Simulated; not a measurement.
# Se3O: one candidate structure, part 2 of 2

Aim: relax Se3O from this start, Cu3Au (L1_2) type (Pm-3m, No. 221), and see where it ends.

DFT PBE, scalar-relativistic, plane waves, PAW. Earlier steps stand in the parts before.

## 4. Full relaxation (candidate A)

Input file input.yaml:

```yaml
crystal:
  lattice:
    - [4.0879025935, 0.0, 0.0]
    - [0.0, 4.0879025935, 0.0]
    - [0.0, 0.0, 4.0879025935]
  atoms:
    - { symbol: Se, position: [0.0, 0.5, 0.5], spin: 0.16 }
    - { symbol: Se, position: [0.5, 0.0, 0.5], spin: 0.16 }
    - { symbol: Se, position: [0.5, 0.5, 0.0], spin: 0.16 }
    - { symbol: O, position: [0.0, 0.0, 0.0], spin: 1.13 }
basis:
  ecutwfc: 420
kpoints:
  mp_grid: { grid: [12, 12, 12] }
hamiltonian:
  xc: pbe
scf:
  occupations: { method: gaussian, width: 0.1 }
output:
  forces: true
  stress: true
  eigenvalues: true
  populations: true
magnetization:
  spin_polarized: true
relax:
  adjacent_minimum: "off"
  f_tol: 0.01
  max_steps: 80
  cell: { stress_tol: 0.05 }
```

The run is started by

```sh
> dft run input.yaml --threads 1 --pin off --max-ram 2560MiB --backend cpu --events-out ev --progress --plain --runs-dir out
```

What it wrote:

```text
Warning: RAYON_NUM_THREADS=1 ignored (pool sized by the plan → 1); use --threads N
Engine: dft, x86_64-unknown-linux-gnu
Pseudopotentials: kind: paw
Pseudopotential: Se, paw, valence charge 16, recommended cutoff 420 eV (normal), Se.paw
Pseudopotential: O, paw, valence charge 6, recommended cutoff 420 eV (normal), O.paw
Functional definition: PBE
  parameter kappa = 0.804
  parameter beta = 0.06672455060314922
  exchange = pbe_x(kappa = kappa, mu = beta*pi^2/3)
  correlation = pbe_c(beta = beta)
Crystal: 4 atoms, lattice volume = 68.313 Å³
Basis set: ecut = 420 eV, 1357 PW (Γ), exchange–correlation on 60×60×60 points (8 copies of the dense FFT grid, shifted against one another)
Bands: 34, of which v1, the nominal top of the filled ones, is band 27 counted from 1 (26 counted from 0)
Symmetry: 48 space group operations
Space group: Pm-3m (ITA 221), of the structure as read, at distance tolerance 4.1e-5 Å
Magnetic group: BNS 221.92 (UNI 1594), of the structure as read, at distance tolerance 4.1e-5 Å
k-points: 84 of 1728
Non-local potential: Se, projectors of the file, l = 0: 2, l = 1: 2, l = 2: 3, l = 3: 1
Non-local potential: O, projectors of the file, l = 0: 2, l = 1: 2, l = 2: 1
PAW form: soft (Blöchl's): semilocal exchange-correlation on the pseudo side does not see the compensation charge
PAW one-centre angular grid: Se, 590 points (default); XC on 64 Gauss nodes
PAW one-centre angular grid: O, 110 points (default); XC on 64 Gauss nodes
Starting moments: Σ|m| = 1.61 μB on 4 of 4 sites
Initial wavefunctions: pseudopotential atomic-orbital guess
Functional: x = pbe(κ = 0.804, μ = 0.2195149727645171), c = pbe(β = 0.06672455060314922)
iter 1 solved again at ethr=2.68e-4 eV; its pass at ethr=3.10e-3 eV (dr2=1.45e-1 eV) is discarded
SCF iter   1: F=—  HF=-16968.740138 eV  |F-HF|=—  |Δ(HF+E_count)|=         —  Δρ=2.23e-2 (↑8.24e-3 ↓2.23e-2)  dr2=1.44e-1  dr2_m=1.14e-1  M=1.189 μB ∫|m|=1.213 μB  β_m=0.30  ethr=2.68e-4  ⟨swp⟩=1.0  Hψ=29931  notcnv=0
preconditioner: auto → Kerker (q_TF=auto, 2.623 Å⁻¹)  [metal: Δε(μ)=0.008 eV  Ē_g=11.266 eV  σ=0.100 eV  W_gap=0.05  n_scr=18 (ndim 8)  ℏωp=22.0 eV  f_vac=0.000  D(μ)=3.57/eV (n_scr^D=26)]
spin=Collinear: Kerker preconditioning applied to the charge; magnetization (m = ρ↑ − ρ↓) channel mixes plain (no charge-response kernel on spin).
SCF iter   2: F=—  HF=-16968.740017 eV  |F-HF|=—  |Δ(HF+E_count)|=   1.21e-4  Δρ=1.61e-2 (↑5.89e-3 ↓1.61e-2)  dr2=7.57e-2  dr2_m=5.62e-2  M=1.203 μB ∫|m|=1.231 μB  β_m=0.30  ethr=2.66e-4  ⟨swp⟩=2.0  Hψ=6209  notcnv=0
SCF iter   3: F=—  HF=-16968.732072 eV  |F-HF|=—  |Δ(HF+E_count)|=   7.94e-3  Δρ=7.93e-3 (↑5.82e-3 ↓7.93e-3)  dr2=5.79e-3  dr2_m=2.84e-2  M=1.212 μB ∫|m|=1.243 μB  β_m=0.30  ethr=1.40e-4  ⟨swp⟩=2.5  Hψ=7732  notcnv=0
SCF iter   4: F=—  HF=-16968.734879 eV  |F-HF|=—  |Δ(HF+E_count)|=   2.81e-3  Δρ=5.20e-3 (↑5.20e-3 ↓4.58e-3)  dr2=6.44e-4  dr2_m=1.47e-2  M=1.220 μB ∫|m|=1.255 μB  β_m=0.30  ethr=1.07e-5  ⟨swp⟩=2.0  Hψ=6899  notcnv=0
SCF iter   5: F=—  HF=-16968.737339 eV  |F-HF|=—  |Δ(HF+E_count)|=   2.46e-3  Δρ=3.53e-3 (↑3.53e-3 ↓3.38e-3)  dr2=3.17e-4  dr2_m=7.41e-3  M=1.218 μB ∫|m|=1.256 μB  β_m=0.30  ethr=1.19e-6  ⟨swp⟩=2.0  Hψ=10254  notcnv=0
SCF iter   6: F=—  HF=-16968.738155 eV  |F-HF|=—  |Δ(HF+E_count)|=   8.16e-4  Δρ=2.52e-3 (↑2.50e-3 ↓2.52e-3)  dr2=1.39e-5  dr2_m=3.92e-3  M=1.224 μB ∫|m|=1.264 μB  β_m=1.00  ethr=5.88e-7  ⟨swp⟩=2.4  Hψ=9084  notcnv=0
SCF iter   7: F=—  HF=-16968.738141 eV  |F-HF|=—  |Δ(HF+E_count)|=   1.48e-5  Δρ=3.83e-4 (↑3.83e-4 ↓3.68e-4)  dr2=6.23e-6  dr2_m=8.50e-5  M=1.226 μB ∫|m|=1.274 μB  β_m=1.00  ethr=2.58e-8  ⟨swp⟩=3.0  Hψ=12260  notcnv=0
SCF iter   8: F=—  HF=-16968.738651 eV  |F-HF|=—  |Δ(HF+E_count)|=   5.11e-4  Δρ=3.00e-4 (↑1.44e-4 ↓3.00e-4)  dr2=2.83e-5  dr2_m=2.98e-5  M=1.233 μB ∫|m|=1.281 μB  β_m=1.00  ethr=1.15e-8  ⟨swp⟩=2.1  Hψ=10333  notcnv=0
SCF iter   9: F=—  HF=-16968.738976 eV  |F-HF|=—  |Δ(HF+E_count)|=   3.25e-4  Δρ=1.58e-4 (↑9.96e-5 ↓1.58e-4)  dr2=9.77e-6  dr2_m=9.84e-6  M=1.237 μB ∫|m|=1.286 μB  β_m=1.00  ethr=1.15e-8  ⟨swp⟩=2.0  Hψ=8888  notcnv=0
SCF iter  10: F=—  HF=-16968.739181 eV  |F-HF|=—  |Δ(HF+E_count)|=   2.04e-4  Δρ=1.75e-4 (↑6.11e-5 ↓1.75e-4)  dr2=2.81e-5  dr2_m=7.31e-6  M=1.240 μB ∫|m|=1.290 μB  β_m=1.00  ethr=1.15e-8  ⟨swp⟩=2.3  Hψ=8695  notcnv=0
SCF iter  11: F=—  HF=-16968.739293 eV  |F-HF|=—  |Δ(HF+E_count)|=   1.12e-4  Δρ=5.00e-5 (↑4.00e-5 ↓5.00e-5)  dr2=8.66e-6  dr2_m=2.58e-7  M=1.241 μB ∫|m|=1.290 μB  β_m=0.30  ethr=1.15e-8  ⟨swp⟩=2.0  Hψ=10265  notcnv=0
SCF iter  12: F=—  HF=-16968.739368 eV  |F-HF|=—  |Δ(HF+E_count)|=   7.51e-5  Δρ=7.05e-5 (↑6.32e-5 ↓7.05e-5)  dr2=2.25e-7  dr2_m=2.74e-6  M=1.242 μB ∫|m|=1.292 μB  β_m=1.00  ethr=1.15e-8  ⟨swp⟩=2.2  Hψ=10090  notcnv=0
SCF iter  13: F=—  HF=-16968.739401 eV  |F-HF|=—  |Δ(HF+E_count)|=   3.31e-5  Δρ=5.82e-5 (↑3.72e-5 ↓5.82e-5)  dr2=6.14e-7  dr2_m=1.39e-6  M=1.244 μB ∫|m|=1.294 μB  β_m=1.00  ethr=4.17e-10  ⟨swp⟩=2.0  Hψ=10312  notcnv=0
SCF iter  14: F=—  HF=-16968.739420 eV  |F-HF|=—  |Δ(HF+E_count)|=   1.90e-5  Δρ=4.75e-5 (↑2.63e-5 ↓4.75e-5)  dr2=8.23e-7  dr2_m=8.17e-7  M=1.245 μB ∫|m|=1.295 μB  β_m=1.00  ethr=4.17e-10  ⟨swp⟩=2.0  Hψ=9029  notcnv=0
SCF iter  15: F=—  HF=-16968.739432 eV  |F-HF|=—  |Δ(HF+E_count)|=   1.23e-5  Δρ=3.12e-5 (↑3.12e-5 ↓2.61e-5)  dr2=3.72e-6  dr2_m=3.18e-8  M=1.245 μB ∫|m|=1.295 μB  β_m=0.30  ethr=4.17e-10  ⟨swp⟩=2.5  Hψ=10229  notcnv=0
Mixer restart at iter 15: flushing history
spin-set hold released at iteration 15 (site moments' squared step at or under half its running peak, from the soft ceiling on): the magnetisation degrees of freedom join the quasi-Newton model from the next iteration; the mixer history was flushed
SCF iter  16: F=—  HF=-16968.739440 eV  |F-HF|=—  |Δ(HF+E_count)|=   7.64e-6  Δρ=4.94e-5 (↑1.87e-5 ↓4.94e-5)  dr2=6.54e-7  dr2_m=7.01e-7  M=1.246 μB ∫|m|=1.296 μB  β_m=0.60  ethr=4.17e-10  ⟨swp⟩=2.2  Hψ=8251  notcnv=0
SCF iter  17: F=—  HF=-16968.739448 eV  |F-HF|=—  |Δ(HF+E_count)|=   7.37e-6  Δρ=4.23e-5 (↑4.23e-5 ↓1.56e-5)  dr2=5.69e-7  dr2_m=5.11e-7  M=1.246 μB ∫|m|=1.296 μB  β_m=0.80  ethr=4.17e-10  ⟨swp⟩=2.3  Hψ=8857  notcnv=0
SCF iter  18: F=—  HF=-16968.739450 eV  |F-HF|=—  |Δ(HF+E_count)|=   2.29e-6  Δρ=5.82e-5 (↑1.49e-5 ↓5.82e-5)  dr2=2.59e-6  dr2_m=7.66e-7  M=1.248 μB ∫|m|=1.298 μB  β_m=0.80  ethr=4.17e-10  ⟨swp⟩=2.6  Hψ=9797  notcnv=0
SCF iter  19: F=-16968.739450 eV  HF=-16968.739450 eV  |F-HF|=3.68e-8  |Δ(HF+E_count)|=   2.20e-9  Δρ=3.59e-6 (↑2.34e-6 ↓3.59e-6)  dr2=4.74e-8  dr2_m=1.16e-9  M=1.248 μB ∫|m|=1.298 μB  ethr=1.85e-10  ⟨swp⟩=2.1  Hψ=18376  notcnv=0
the search or the solves at the SCF's close seem to have found levels that the self-consistency loop had missed (the run counts 1). By its estimate they hold under 1e-12 electrons; where the run keeps them, the occupations were computed again with them
SCF 1 converged in 19 iterations: F = -16968.739450 eV  dr2 = 4.74e-8
relax step   1: F+E_penalty+E_count = -16968.73944976 eV  Δ(F+E_penalty+E_count) = +0.000e0 eV  max|allowed force component| = 4.865e-30 eV/Å  Δτ_max = 0.0000 Å  P = -0.435 GPa  Ω = 68.313 Å³  (19 SCF iters, dr2 threshold 1.00e-7 eV, accepted)
[... 15 lines left out ...]
relax step   2: F+E_penalty+E_count = -16968.74062585 eV  Δ(F+E_penalty+E_count) = -1.176e-3 eV  max|allowed force component| = 6.409e-31 eV/Å  Δτ_max = 0.0000 Å  P = +0.357 GPa  Ω = 67.560 Å³  energy of the carried Pulay correction = +9.751e-4 eV  (7 SCF iters, dr2 threshold 4.00e-7 eV, accepted)
[... 12 lines left out ...]
relax step   3: F+E_penalty+E_count = -16968.74055867 eV  Δ(F+E_penalty+E_count) = +6.718e-5 eV  max|allowed force component| = 1.003e-30 eV/Å  Δτ_max = 0.0000 Å  P = -0.004 GPa  Ω = 67.897 Å³  energy of the carried Pulay correction = +5.368e-4 eV  (7 SCF iters, dr2 threshold 3.19e-7 eV, accepted)
[... 11 lines left out ...]
relax step   4: F+E_penalty+E_count = -16968.74007526 eV  Δ(F+E_penalty+E_count) = +4.834e-4 eV  max|allowed force component| = 1.348e-30 eV/Å  Δτ_max = 0.0000 Å  P = -0.016 GPa  Ω = 67.897 Å³  stress off target by 1.58e-2 GPa  SCF on the basis re-selected at this cell (its energy is not comparable with the rows above)  (6 SCF iters)
basis re-selected at this cell: Δ(F+E_penalty+E_count) = +4.834e-4 eV, ΔP = -0.012 GPa vs the last step (what re-selecting the basis moved, of the pressure what is left beyond the Pulay correction that the steps carried, after the strain that the cell walked since its last selection, with what the two solves' SCF thresholds leave and, on support functions, any second-order correction that the steps lacked; it is no measure of the basis error at this ecutwfc). This SCF's stress stands 1.58e-2 GPa from its target on what of the cell is left free (relax.cell.stress_tol is 5.00e-2 GPa) and its largest allowed force component is 1.35e-30 eV/Å (relax.f_tol is 1.00e-2 eV/Å): within both
SCF converged after 6 iterations
Magnetization: 1.2258 μB (27.6129 up, 26.3871 down)
Absolute magnetization: 1.2676 μB (∫|ρ↑−ρ↓|, with the PAW one-centre terms)
Spin contamination: 0.0918 ħ² per cell (⟨S²⟩ above its minimum at these occupations)
Per-site moments (μB) at R_I (Å): [(0.06668373535344241, 1.1899428254599174), (0.06668373535344206, 1.1899428254599174), (0.06668373535344234, 1.1899428254599174), (1.0033672845884292, 1.1899428254599174)]
Free energy (F): -16968.740075 eV
Harris-Foulkes:  -16968.740075 eV  (|F-HF|=3.64e-12)
Internal energy: -16968.722992 eV  (E = F + TS)
E sigma→0 (E₀):  -16968.731534 eV
Entropy (-TS):   -0.017083 eV (-4.271 meV/atom)
Fermi energy:    10.530625 eV
--- Per-component energies (eV) ---
  E_band       = -1048.519485
  E_kinetic    = 518.026158
  E_local      = -6496.523308  (includes V_loc(G=0)·N_el)
  E_nonlocal   = -1731.365080
  E_hartree    = 3215.100716
  E_xc         = -381.898642
  E_vxc        = -382.806637  (∫ρ·V_xc dr)
  E_paw        = -5894.885484  (= ΣΔE_a)
  E_vpaw       = 613.947611  (= ΣTr[D̂ρ^β])
  E_aug_tail   = 0.000416  (compensation charges beyond the density's cutoff)
  E_ewald      = -6197.177769
  E_smearing   = -0.017083  (= −TS)
  E_closure    = -0.000000  (closes the sum)
  Σ components = -16968.740075   (vs F -16968.740075, Δ=0.00e0)
--- Forces (eV/Å), atoms counted from 1 ---
  atom   1  Se    -0.00000000     0.00000000    -0.00000000
  atom   2  Se     0.00000000     0.00000000     0.00000000
  atom   3  Se    -0.00000000     0.00000000     0.00000000
  atom   4  O      0.00000000    -0.00000000     0.00000000
  max |Σ_I F_I| component: 3.02e-30 eV/Å
--- Stress (GPa, compression-positive) ---
       -0.015753      -0.000000      -0.000000
       -0.000000      -0.015753       0.000000
       -0.000000       0.000000      -0.015753
  P = ⅓ Tr σ = -0.0158 GPa (-0.158 kbar)
--- Band table (eV; the first three rows and the last of 168) ---
  k-point 0 ↑: bands = ["-38.1420", "-38.1397", "-38.1397", "-38.1397", "-38.1266", "-38.1266", "-38.1104", "-38.1104", "-38.1104", "-38.1091", "-38.1091", "-38.1014", "-38.1014", "-38.1014", "-38.0941", "-7.3150", "-4.7883", "-0.7454", "-0.7454", "4.6217", "4.6217", "4.6217", "8.7423", "8.7423", "8.7423", "10.3570", "10.3570", "10.3570", "13.4985", "13.4985", "13.4985", "14.5420", "17.8500", "17.8500"]
[... 3 lines left out ...]
--- Relaxed structure (3 steps of the walk, 3 accepted, 1 SCFs on fresh bases) ---
  F+E_penalty+E_count = -16968.74007526 eV   max|allowed force component| = 1.348e-30 eV/Å   (the final SCF, on the basis selected at the relaxed cell)
  cell:  # Å, volume = 67.8971 Å³
    - [4.0795958356702435, 0.0, -6.419766481290786e-35]
    - [-1.2839532962581572e-34, 4.0795958356702435, 6.419766481290786e-35]
    - [-1.925929944387236e-34, 6.419766481290786e-35, 4.0795958356702435]
  atoms:
    - { symbol: Se, position: [-4.355490546365651e-36, 0.5, 0.5] }
    - { symbol: Se, position: [0.5, 7.284711301130806e-37, 0.5] }
    - { symbol: Se, position: [0.5, 0.5, 1.8403481181633528e-37] }
    - { symbol: O, position: [6.931977911822684e-36, -1.234566862615325e-36, -3.067246863648734e-37] }
--- Löwdin populations: 4 sites ---
  site symbol       q [e]    m [muB]
     0     Se     15.7304     0.0691
     1     Se     15.7304     0.0691
     2     Se     15.7304     0.0691
     3      O      6.5932     1.0348
  spilling = 0.003993 (of n_electrons = 54.000000)
```

Wall time 49 s (1 thread of Intel Xeon 6975P-C (Granite Rapids), shared host); peak memory 0.57 GiB.

The steps of the relaxation:

| step | E - E(step 1) (eV/cell) | largest force component (eV/Å) | pressure (GPa) | volume (Å³) |
| --- | --- | --- | --- | --- |
| 1 | 0.0000 | 0.0000 | -0.44 | 68.31 |
| 2 | -0.0012 | 0.0000 | 0.36 | 67.56 |
| 3 | -0.0011 | 0.0000 | 0.00 | 67.90 |
| 4 | -0.0006 | 0.0000 | -0.02 | 67.90 |

Step 1 is the start. Step 4 repeats the geometry before it on a plane-wave basis chosen anew for that cell, so its energy need not be comparable with the rows above.

|  | before | after | change |
| --- | --- | --- | --- |
| a (Å) | 4.088 | 4.080 | -0.2 % |
| b (Å) | 4.088 | 4.080 | -0.2 % |
| c (Å) | 4.088 | 4.080 | -0.2 % |
| volume (Å³/atom) | 17.08 | 16.97 | -0.6 % |
| shortest distance (Å) | 2.891 | 2.885 | -0.2 % |
| space group (0.01 Å) | Pm-3m | Pm-3m | same |

The run keeps the 48 symmetry operations of the start, so it could not have lowered the symmetry.

Per atom:

```csv
atom,moment in the atom's sphere (μB),Löwdin electrons
Se1,0.07,15.73
Se2,0.07,15.73
Se3,0.07,15.73
O4,1.00,6.59
```

The Löwdin counts miss 0.22 of the 54 electrons, which the atomic orbitals do not span, so they are no charges.

## 5. Results

The summary covers parts 1 to 2.

Formation energies count from the elements, computed with the same settings in runs not shown here.

Rows marked E are candidates relaxed earlier by the same steps.

```
candidate                               start  space group at the end  atoms  volume (Å³/atom)  energy above the lowest (meV/atom)  gap on the mesh (eV)  formation energy (eV/atom)  largest moment (μB)
        A  Cu3Au (L1_2) type (Pm-3m, No. 221)                   Pm-3m      4             16.97                                 0.0                  0.00                      +0.869                 1.00
       E1           A15 type (Pm-3n, No. 223)                   Pm-3n      8             17.44                               159.8                  0.00                      +1.028                 0.93
```

A (Pm-3m) is lowest, 160 meV/atom under E1. Other structures, not tried here, may lie lower. The lowest formation energy here, +0.87 eV/atom, is positive, so the elements lie lower than the structures tried; another structure of the compound can lie lower.
